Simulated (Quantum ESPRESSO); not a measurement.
The system is GdO.

```xyz
2
Lattice="2.8018 0.0000 0.0000 0.0000 2.8018 0.0000 0.0000 0.0000 2.8018" Properties=species:S:1:pos:R:3 pbc="T T T"
Gd    0.0000    0.0000    0.0000
O     1.4009    1.4009    1.4009
```

The cell comes from a database or a generator and needn't be the stable form of this composition.

Base run:

| Quantity | Value |
| --- | --- |
| Program | Quantum ESPRESSO 7.5 |
| Functional | PBE |
| Potentials or basis | SSSP 1.3 efficiency PBE |
| Cutoff | 748 eV |
| Density cutoff | 5987 eV |
| k mesh | 7 × 7 × 7 |
| Occupations | gaussian, width 0.05 eV |
| Spin | collinear spin, ferromagnetic start |
| Starting moments | [7.0, 0.0] μB |
| Hubbard terms | Gd f U = 8 eV |

Its results: band gap on the k mesh none (metal or under the smearing width); pressure 58.3 GPa; net moment 7.22 μB per cell; site moments Gd +6.99; O -0.03 μB.

Q: The run is repeated on the same cell with these changes: hubbard terms from Gd f U = 8 eV to Gd f U = 4 eV. What comes out?

A: Band gap on the k mesh none (metal or under the smearing width); pressure 55.4 GPa; net moment 7.22 μB per cell; site moments Gd +6.97; O -0.01 μB.

Caveats: the pressure on the cell as given is tens of GPa; spin-orbit coupling is left out, which moves the levels of the heavy elements; a cell with one magnetic atom can't hold antiferromagnetic order, which such compounds often take.

Run times: of two timed runs behind this (PBE+U single point; inputs of 2 atoms), the shorter needed 20 s of wall time and the longer 30 s, on 2 MPI ranks of Arm Neoverse V2. The hosts were shared with other jobs.
